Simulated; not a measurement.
# YV3: one candidate structure, part 2 of 3

Where does YV3 go from the start given, Cu3Au (L1_2) type (Pm-3m, No. 221)?

DFT PBE, scalar-relativistic, plane waves, PAW.

## Step 4: The relaxation

input.yaml

```yaml
crystal:
  lattice:
    - [4.1180715836, 0.0, 0.0]
    - [0.0, 4.1180715836, 0.0]
    - [0.0, 0.0, 4.1180715836]
  atoms:
    - { symbol: "Y", position: [0.0, 0.0, 0.0] }
    - { symbol: V, position: [0.0, 0.5, 0.5], spin: 0.29 }
    - { symbol: V, position: [0.5, 0.0, 0.5], spin: 0.29 }
    - { symbol: V, position: [0.5, 0.5, 0.0], spin: 0.29 }
basis:
  ecutwfc: 420
kpoints:
  mp_grid: { grid: [12, 12, 12] }
hamiltonian:
  xc: pbe
scf:
  occupations: { method: gaussian, width: 0.1 }
output:
  forces: true
  stress: true
  eigenvalues: true
  populations: true
  write_density: true
  write_potential: true
  elf: true
  volumetric_format: npy
magnetization:
  spin_polarized: true
relax:
  adjacent_minimum: "off"
  f_tol: 0.01
  max_steps: 80
  cell: { stress_tol: 0.05 }
```

On the command line:

```sh
$ dft run input.yaml --threads 1 --pin off --max-ram 2560MiB --backend cpu --events-out ev --progress --plain --runs-dir out
```

Standard output:

```text
Warning: RAYON_NUM_THREADS=1 ignored (pool sized by the plan → 1); use --threads N
Engine: dft, aarch64-unknown-linux-gnu
Pseudopotentials: kind: paw
Pseudopotential: Y, paw, valence charge 11, recommended cutoff 420 eV (normal), Y.paw
Pseudopotential: V, paw, valence charge 13, recommended cutoff 420 eV (normal), V.paw
Functional definition: PBE
  parameter kappa = 0.804
  parameter beta = 0.06672455060314922
  exchange = pbe_x(kappa = kappa, mu = beta*pi^2/3)
  correlation = pbe_c(beta = beta)
Crystal: 4 atoms, lattice volume = 69.836 Å³
Basis set: ecut = 420 eV, 1357 PW (Γ), exchange–correlation on 60×60×60 points (8 copies of the dense FFT grid, shifted against one another)
Bands: 31, of which v1, the nominal top of the filled ones, is band 25 counted from 1 (24 counted from 0)
Symmetry: 48 space group operations
Space group: Pm-3m (ITA 221), of the structure as read, at distance tolerance 4.1e-5 Å
Magnetic group: BNS 221.92 (UNI 1594), of the structure as read, at distance tolerance 4.1e-5 Å
k-points: 84 of 1728
Non-local potential: Y, projectors of the file, l = 0: 3, l = 1: 2, l = 2: 2, l = 3: 1
Non-local potential: V, projectors of the file, l = 0: 3, l = 1: 2, l = 2: 3, l = 3: 1
PAW form: soft (Blöchl's): semilocal exchange-correlation on the pseudo side does not see the compensation charge
PAW one-centre angular grid: Y, 590 points (default); XC on 64 Gauss nodes
PAW one-centre angular grid: V, 590 points (default); XC on 64 Gauss nodes
Initial density: superposition of atomic densities (chi_scale 0.1, normalization cell)
Starting moments: Σ|m| = 0.87 μB on 3 of 4 sites
Initial wavefunctions: pseudopotential atomic-orbital guess
Functional: x = pbe(κ = 0.804, μ = 0.2195149727645171), c = pbe(β = 0.06672455060314922)
SCF iter   1: F=—  HF=-12584.632767 eV  |F-HF|=—  |Δ(HF+E_count)|=         —  Δρ=4.08e-2 (↑4.08e-2 ↓3.35e-2)  dr2=4.10e0  dr2_m=9.56e-3  M=0.776 μB ∫|m|=0.782 μB  β_m=0.30  ethr=3.10e-3  ⟨swp⟩=4.0  Hψ=17400  notcnv=0
Mixer restart at iter 1: flushing history
preconditioner: auto → Kerker (q_TF=auto, 2.581 Å⁻¹)  [metal: Δε(μ)=0.002 eV  Ē_g=7.637 eV  σ=0.100 eV  W_gap=0.01  n_scr=18 (ndim 8)  ℏωp=21.8 eV  f_vac=0.000  D(μ)=7.86/eV (n_scr^D=92)]
spin=Collinear: Kerker preconditioning applied to the charge; magnetization (m = ρ↑ − ρ↓) channel mixes plain (no charge-response kernel on spin).
SCF iter   2: F=—  HF=-12582.684081 eV  |F-HF|=—  |Δ(HF+E_count)|=    1.95e0  Δρ=1.70e-2 (↑1.70e-2 ↓1.35e-2)  dr2=5.65e-1  dr2_m=3.34e-3  M=0.765 μB ∫|m|=0.774 μB  β_m=0.37  ethr=3.10e-3  ⟨swp⟩=2.1  Hψ=8829  notcnv=0  defer=87
SCF iter   3: F=—  HF=-12582.584515 eV  |F-HF|=—  |Δ(HF+E_count)|=   9.96e-2  Δρ=8.32e-3 (↑8.05e-3 ↓8.32e-3)  dr2=1.35e-1  dr2_m=1.22e-3  M=0.746 μB ∫|m|=0.754 μB  β_m=0.68  ethr=1.13e-3  ⟨swp⟩=2.1  Hψ=7450  notcnv=0  defer=87
SCF iter   4: F=—  HF=-12583.121095 eV  |F-HF|=—  |Δ(HF+E_count)|=         —  Δρ=5.11e-3 (↑4.26e-3 ↓5.11e-3)  dr2=1.63e-2  dr2_m=1.18e-2  M=0.482 μB ∫|m|=0.493 μB  β_m=0.68  ethr=2.70e-4  ⟨swp⟩=2.0  Hψ=8104  notcnv=0  defer=86
Mixer restart at iter 4: flushing history
SCF iter   5: F=—  HF=-12583.128404 eV  |F-HF|=—  |Δ(HF+E_count)|=   7.31e-3  Δρ=3.30e-3 (↑3.23e-3 ↓3.30e-3)  dr2=3.85e-3  dr2_m=6.27e-3  M=0.382 μB ∫|m|=0.392 μB  β_m=0.75  ethr=3.26e-5  ⟨swp⟩=1.9  Hψ=6203  notcnv=0  defer=86
SCF iter   6: F=—  HF=-12583.128467 eV  |F-HF|=—  |Δ(HF+E_count)|=   6.32e-5  Δρ=1.89e-3 (↑1.18e-3 ↓1.89e-3)  dr2=4.86e-4  dr2_m=1.47e-3  M=0.220 μB ∫|m|=0.226 μB  β_m=0.92  ethr=7.69e-6  ⟨swp⟩=2.5  Hψ=8316  notcnv=0  defer=86
SCF iter   7: F=—  HF=-12583.128731 eV  |F-HF|=—  |Δ(HF+E_count)|=   2.65e-4  Δρ=1.23e-3 (↑1.23e-3 ↓3.13e-4)  dr2=1.33e-3  dr2_m=2.55e-4  M=0.102 μB ∫|m|=0.104 μB  β_m=0.91  ethr=9.72e-7  ⟨swp⟩=2.1  Hψ=9804  notcnv=0  defer=84
SCF iter   8: F=—  HF=-12583.128683 eV  |F-HF|=—  |Δ(HF+E_count)|=   4.81e-5  Δρ=3.94e-4 (↑1.28e-4 ↓3.94e-4)  dr2=1.29e-4  dr2_m=2.29e-5  M=0.036 μB ∫|m|=0.036 μB  β_m=0.95  ethr=9.72e-7  ⟨swp⟩=2.0  Hψ=9135  notcnv=0  defer=82
SCF iter   9: F=—  HF=-12583.128817 eV  |F-HF|=—  |Δ(HF+E_count)|=   1.33e-4  Δρ=1.95e-4 (↑8.00e-5 ↓1.95e-4)  dr2=4.94e-5  dr2_m=3.31e-6  M=0.014 μB ∫|m|=0.014 μB  β_m=0.98  ethr=2.58e-7  ⟨swp⟩=1.5  Hψ=6192  notcnv=0  defer=73
SCF iter  10: F=—  HF=-12583.128821 eV  |F-HF|=—  |Δ(HF+E_count)|=   4.79e-6  Δρ=1.09e-5 (↑1.00e-5 ↓1.09e-5)  dr2=8.03e-8  dr2_m=3.97e-8  M=0.002 μB ∫|m|=0.002 μB  β_m=0.99  ethr=9.88e-8  ⟨swp⟩=2.0  Hψ=6664  notcnv=0  defer=73
SCF iter  11: F=—  HF=-12583.128822 eV  |F-HF|=—  |Δ(HF+E_count)|=   5.32e-8  Δρ=3.23e-6 (↑1.80e-6 ↓3.23e-6)  dr2=1.18e-8  dr2_m=1.86e-9  M=0.000 μB ∫|m|=0.000 μB  β_m=0.99  ethr=1.61e-10  ⟨swp⟩=2.1  Hψ=8954  notcnv=0  defer=73
SCF iter  12: F=—  HF=-12583.128822 eV  |F-HF|=—  |Δ(HF+E_count)|=   5.16e-9  Δρ=7.73e-7 (↑6.08e-7 ↓7.73e-7)  dr2=1.06e-9  dr2_m=1.09e-10  M=0.000 μB ∫|m|=0.000 μB  β_m=1.00  ethr=2.37e-11  ⟨swp⟩=2.0  Hψ=6625  notcnv=0  defer=73
SCF iter  13: F=-12583.128822 eV  HF=-12583.128822 eV  |F-HF|=1.82e-11  |Δ(HF+E_count)|=  1.71e-10  Δρ=2.02e-7 (↑2.02e-7 ↓1.13e-7)  dr2=5.55e-11  dr2_m=3.26e-12  M=0.000 μB ∫|m|=0.000 μB  ethr=2.12e-12  ⟨swp⟩=5.3  Hψ=22909  notcnv=0
the search or the solves at the SCF's close seem to have found levels that the self-consistency loop had missed (the run counts 2). By its estimate they hold under 1e-12 electrons; where the run keeps them, the occupations were computed again with them
WARN: the starting moments were not kept: the SCF closed with an absolute magnetisation of 1.4e-5 μB, where they sum to 0.87 μB in size (3 sites). That is at most 0.1 of that sum. Measured as dr2_m measures the in/out step, that magnetisation stands 2.9e-11 eV from none, at or under the dr2_threshold of 1.0e-7 eV: it is no larger than a step whose dr2_m would equal this threshold. The system may hold no moment; this SCF shows only that its start led to no more than that. To try another start: raise the starting moments (crystal.atoms[].spin, magnetization.per_species, magnetization.initial_magnetization, or on a non-collinear deck that types none of these the spinor_matrix: blocks that start its atoms; where the total moment is fixed, keep their sum and leave initial_magnetization as it is; typed ones take the place of any that the run laid by itself, positive ones on a crystal's lanthanoids without a Hubbard term where scf.initial_density.shell_occupations: [] is typed) or, if the notice of its spin-set hold's release reads "site moments contracting" or "site moments show no strong build", lengthen the hold (scf.mixing.spin_hold: { on: { confirm: 4 } }). Each may lead to a state that holds a moment. A second SCF, from the converged charge density, with the starting moments and any scf.initial_density.shell_occupations laid on it anew, would have followed, and was not run: the deck does not ask for one (magnetization.retry_lost_moments is false, the default). To let it run, set magnetization.retry_lost_moments: true and run the deck again, where that key's refused combinations let it; where memory then withholds it, that run's warning says so.
SCF 1 converged in 13 iterations: F = -12583.128822 eV  dr2 = 5.55e-11
relax step   1: F+E_penalty+E_count = -12583.12882155 eV  Δ(F+E_penalty+E_count) = +0.000e0 eV  max|allowed force component| = 5.285e-29 eV/Å  Δτ_max = 0.0000 Å  P = -0.105 GPa  Ω = 69.836 Å³  (13 SCF iters, dr2 threshold 1.00e-7 eV, accepted)
[... 18 lines left out ...]
relax step   2: F+E_penalty+E_count = -12583.12885223 eV  Δ(F+E_penalty+E_count) = -3.068e-5 eV  max|allowed force component| = 3.543e-29 eV/Å  Δτ_max = 0.0000 Å  P = +0.129 GPa  Ω = 69.682 Å³  energy of the carried Pulay correction = +4.212e-5 eV  (9 SCF iters, dr2 threshold 2.76e-8 eV, rejected (line search))
[... 16 lines left out ...]
relax step   3: F+E_penalty+E_count = -12583.12886331 eV  Δ(F+E_penalty+E_count) = -4.176e-5 eV  max|allowed force component| = 1.977e-28 eV/Å  Δτ_max = 0.0000 Å  P = -0.000 GPa  Ω = 69.767 Å³  energy of the carried Pulay correction = +1.891e-5 eV  (11 SCF iters, accepted)
[... 11 lines left out ...]
relax step   4: F+E_penalty+E_count = -12583.12885208 eV  Δ(F+E_penalty+E_count) = +1.123e-5 eV  max|allowed force component| = 2.069e-28 eV/Å  Δτ_max = 0.0000 Å  P = -0.000 GPa  Ω = 69.767 Å³  stress off target by 3.90e-4 GPa  SCF on the basis re-selected at this cell (its energy is not comparable with the rows above)  (5 SCF iters)
basis re-selected at this cell: Δ(F+E_penalty+E_count) = +1.123e-5 eV, ΔP = -0.000 GPa vs the last step (what re-selecting the basis moved, of the pressure what is left beyond the Pulay correction that the steps carried, after the strain that the cell walked since its last selection, with what the two solves' SCF thresholds leave and, on support functions, any second-order correction that the steps lacked; it is no measure of the basis error at this ecutwfc). This SCF's stress stands 3.90e-4 GPa from its target on what of the cell is left free (relax.cell.stress_tol is 5.00e-2 GPa) and its largest allowed force component is 2.07e-28 eV/Å (relax.f_tol is 1.00e-2 eV/Å): within both
SCF converged after 5 iterations
Magnetization: 0.0000 μB (25.0000 up, 25.0000 down)
Absolute magnetization: 0.0000 μB (∫|ρ↑−ρ↓|, with the PAW one-centre terms)
Spin contamination: 0.0000 ħ² per cell (⟨S²⟩ above its minimum at these occupations)
Per-site moments (μB) at R_I (Å): [(3.357820113036288e-8, 1.2007664739284123), (1.743469552550837e-7, 1.2007664739284123), (1.7434695557425156e-7, 1.2007664739284123), (1.743469552454685e-7, 1.2007664739284123)]
Free energy (F): -12583.128852 eV
Harris-Foulkes:  -12583.128852 eV  (|F-HF|=1.46e-11)
Internal energy: -12583.088813 eV  (E = F + TS)
E sigma→0 (E₀):  -12583.108833 eV
Entropy (-TS):   -0.040039 eV (-10.010 meV/atom)
Fermi energy:    14.068039 eV
--- Per-component energies (eV) ---
  E_band       = -601.339744
  E_kinetic    = 1312.063086
  E_local      = -3633.182140  (includes V_loc(G=0)·N_el)
  E_nonlocal   = -82.460344
  E_hartree    = 1571.095296
  E_xc         = -563.057094
  E_vxc        = -692.964852  (∫ρ·V_xc dr)
  E_paw        = -6164.093837  (= ΣΔE_a)
  E_vpaw       = -646.986580  (= ΣTr[D̂ρ^β])
  E_aug_tail   = 0.000756  (compensation charges beyond the density's cutoff)
  E_ewald      = -5023.454537
  E_smearing   = -0.040039  (= −TS)
  E_closure    = -0.000000  (closes the sum)
  Σ components = -12583.128852   (vs F -12583.128852, Δ=0.00e0)
--- Forces (eV/Å), atoms counted from 1 ---
  atom   1  Y     -0.00000000     0.00000000     0.00000000
  atom   2  V      0.00000000     0.00000000     0.00000000
  atom   3  V      0.00000000    -0.00000000     0.00000000
  atom   4  V      0.00000000    -0.00000000    -0.00000000
  max |Σ_I F_I| component: 7.27e-28 eV/Å
--- Stress (GPa, compression-positive) ---
       -0.000390       0.000000       0.000000
        0.000000      -0.000390       0.000000
        0.000000       0.000000      -0.000390
  P = ⅓ Tr σ = -0.0004 GPa (-0.004 kbar)
--- Band table (eV; the first three rows and the last of 168) ---
  k-point 0 ↑: bands = ["-50.0351", "-49.9701", "-49.9701", "-27.0369", "-23.9778", "-23.9778", "-23.9778", "-23.8144", "-23.8144", "-23.8144", "-23.7110", "-23.7110", "-23.7110", "-7.1922", "-7.1922", "-7.1922", "8.0808", "11.0020", "11.0020", "11.6690", "12.0451", "12.0451", "12.0451", "14.4408", "14.4408", "14.4408", "15.7475", "15.7475", "16.3343", "16.6047", "16.6047"]
[... 3 lines left out ...]
--- Relaxed structure (3 steps of the walk, 2 accepted, 1 SCFs on fresh bases) ---
  F+E_penalty+E_count = -12583.12885208 eV   max|allowed force component| = 2.069e-28 eV/Å   (the final SCF, on the basis selected at the relaxed cell)
  cell:  # Å, volume = 69.7668 Å³
    - [4.116703594357528, 0.0, 0.0]
    - [0.0, 4.116703594357528, 0.0]
    - [0.0, 0.0, 4.116703594357528]
  atoms:
    - { symbol: Y, position: [-9.747611580907306e-48, -3.300895739898156e-47, 4.4307325367760485e-48] }
    - { symbol: V, position: [-9.481767628700742e-47, 0.49999999999999994, 0.49999999999999994] }
    - { symbol: V, position: [0.49999999999999994, 7.953164903513006e-47, 0.49999999999999994] }
    - { symbol: V, position: [0.49999999999999994, 0.49999999999999994, 8.861465073552099e-49] }
--- Löwdin populations: 4 sites ---
  site symbol       q [e]    m [muB]
     0      Y     11.4688     0.0000
     1      V     12.6913     0.0000
     2      V     12.6913     0.0000
     3      V     12.6913     0.0000
  spilling = 0.009144 (of n_electrons = 50.000000)
```

Run time: 2.3 min. Hardware: 1 thread of Arm Neoverse V1, shared host; peak memory 0.56 GiB.

Step by step:

```
step  E - E(step 1) (eV/cell)  largest force component (eV/Å)  pressure (GPa)  volume (Å³)
   1                   0.0000                          0.0000           -0.11        69.84
   2                   0.0000                          0.0000            0.13        69.68
   3                   0.0000                          0.0000            0.00        69.77
   4                   0.0000                          0.0000            0.00        69.77
```

Step 1 is the start. Step 4 repeats the geometry before it on a plane-wave basis chosen anew for that cell, so its energy need not be comparable with the rows above. Step 2 was tried and not accepted.

|  | before | after | change |
| --- | --- | --- | --- |
| a (Å) | 4.118 | 4.117 | 0.0 % |
| b (Å) | 4.118 | 4.117 | 0.0 % |
| c (Å) | 4.118 | 4.117 | 0.0 % |
| volume (Å³/atom) | 17.46 | 17.44 | -0.1 % |
| shortest distance (Å) | 2.912 | 2.911 | 0.0 % |
| space group (0.01 Å) | Pm-3m | Pm-3m | same |

Forces and stress were held to the start's 48 operations: a distortion of lower symmetry was not tested.

Site by site:

| atom | Löwdin electrons |
| --- | --- |
| Y1 | 11.47 |
| V2 | 12.69 |
| V3 | 12.69 |
| V4 | 12.69 |

The Löwdin counts miss 0.46 of the 50 electrons, which the atomic orbitals do not span, so they are no charges.

Density in a lattice plane of the grid's cell (edges 4.12 and 4.12 Å, at 0.000 of the third edge), which holds Y and V.

Ten even steps from ' ' (0.16 e/Å³) to '@' (15.57 e/Å³):
```
::::::....                              ....::::
::::....                                  ....::
......                                      ....
                                                
                                                
                                                
                    ....::....                  
                  ..--==++==--..                
                ..::++##%%##++::..              
                ..--**%%@@%%**--..              
                ..::++##%%##++::..              
                  ..--==++==--..                
                    ....::....                  
                                                
                                                
                                                
......                                      ....
::::....                                  ....::
::::::....                              ....::::
..::::....                              ....::::
```
Columns run along the first of these edges and rows up along the second, over one cell in 24 and 20 even steps from the bottom left corner. Atoms in the plane (fractional): Y at (1.00, 0.00), V at (0.50, 0.50).

ELF in the same plane.

Values, 12 rows by 12 columns:
```
0.71 0.82 0.76 0.28 0.16 0.44 0.57 0.44 0.16 0.28 0.76 0.82
0.81 0.76 0.48 0.15 0.19 0.31 0.33 0.31 0.19 0.15 0.48 0.76
0.37 0.28 0.15 0.13 0.14 0.13 0.13 0.13 0.14 0.13 0.15 0.28
0.14 0.16 0.19 0.14 0.13 0.36 0.48 0.36 0.13 0.14 0.19 0.16
0.45 0.44 0.31 0.13 0.36 0.71 0.74 0.71 0.36 0.13 0.31 0.44
0.62 0.57 0.33 0.13 0.48 0.74 0.70 0.74 0.48 0.13 0.33 0.57
0.45 0.44 0.31 0.13 0.36 0.71 0.74 0.71 0.36 0.13 0.31 0.44
0.14 0.16 0.19 0.14 0.13 0.36 0.48 0.36 0.13 0.14 0.19 0.16
0.37 0.28 0.15 0.13 0.14 0.13 0.13 0.13 0.14 0.13 0.15 0.28
0.81 0.76 0.48 0.15 0.19 0.31 0.33 0.31 0.19 0.15 0.48 0.76
0.71 0.82 0.76 0.28 0.16 0.44 0.57 0.44 0.16 0.28 0.76 0.82
0.35 0.71 0.81 0.37 0.14 0.45 0.62 0.45 0.14 0.37 0.81 0.71
```
Columns run along the first of these edges and rows up along the second, over one cell in 12 and 12 even steps from the bottom left corner. Atoms in the plane (fractional): Y at (1.00, 0.00), V at (0.50, 0.50).

Both are smooth fields of the valence electrons: close to the nuclei they are not physical.

The highest ELF values outside the cores: 0.62 between the atoms, 1.7 Å from V.

## Step 5: Reference for the rattle test

input.yaml

```yaml
crystal:
  lattice:
    - [0.0, 4.1167035944, 0.0]
    - [0.0, 0.0, 4.1167035944]
    - [8.2334071887, 0.0, 0.0]
  atoms:
    - { symbol: "Y", position: [0.0, 0.0, 0.5] }
    - { symbol: "Y", position: [0.0, 0.0, 0.0] }
    - { symbol: V, position: [0.5, 0.5, 0.5] }
    - { symbol: V, position: [0.5, 0.5, 0.0] }
    - { symbol: V, position: [0.0, 0.5, 0.25] }
    - { symbol: V, position: [0.0, 0.5, 0.75] }
    - { symbol: V, position: [0.5, 0.0, 0.25] }
    - { symbol: V, position: [0.5, 0.0, 0.75] }
basis:
  ecutwfc: 420
kpoints:
  mp_grid: { grid: [6, 6, 4] }
hamiltonian:
  xc: pbe
scf:
  occupations: { method: gaussian, width: 0.1 }
output:
  forces: true
  stress: true
  eigenvalues: true
```

On the command line:

```sh
$ dft run input.yaml --threads 1 --pin off --max-ram 2560MiB --backend cpu --events-out ev --progress --plain --runs-dir out
```

Standard output, cut to the lines that bear on the results:

```text
Warning: RAYON_NUM_THREADS=1 ignored (pool sized by the plan → 1); use --threads N
[...]
Pseudopotentials: kind: paw
Pseudopotential: Y, paw, valence charge 11, recommended cutoff 420 eV (normal), Y.paw
Pseudopotential: V, paw, valence charge 13, recommended cutoff 420 eV (normal), V.paw
Functional definition: PBE
[...]
Crystal: 8 atoms, lattice volume = 139.534 Å³
[...]
  atom   5  V      0.00000000     0.00000000     0.00000000
  atom   6  V      0.00000000     0.00000000     0.00000000
  atom   7  V      0.00000000     0.00000000     0.00000000
  atom   8  V      0.00000000     0.00000000     0.00000000
[...]
--- Stress (GPa, compression-positive) ---
       -0.115906       0.000000       0.000000
        0.000000       0.258218       0.000000
        0.000000       0.000000       0.258218
  P = ⅓ Tr σ = 0.1335 GPa (1.335 kbar)
--- Band table (eV; the first three rows and the last of 30) ---
[...]
```

Wall time 19 s (1 thread of Arm Neoverse V1, shared host); peak memory 0.5 GiB.

The cell is 2 times the relaxed one, so that distortions of longer period can show.

(Part 2 of 3 ends here.)
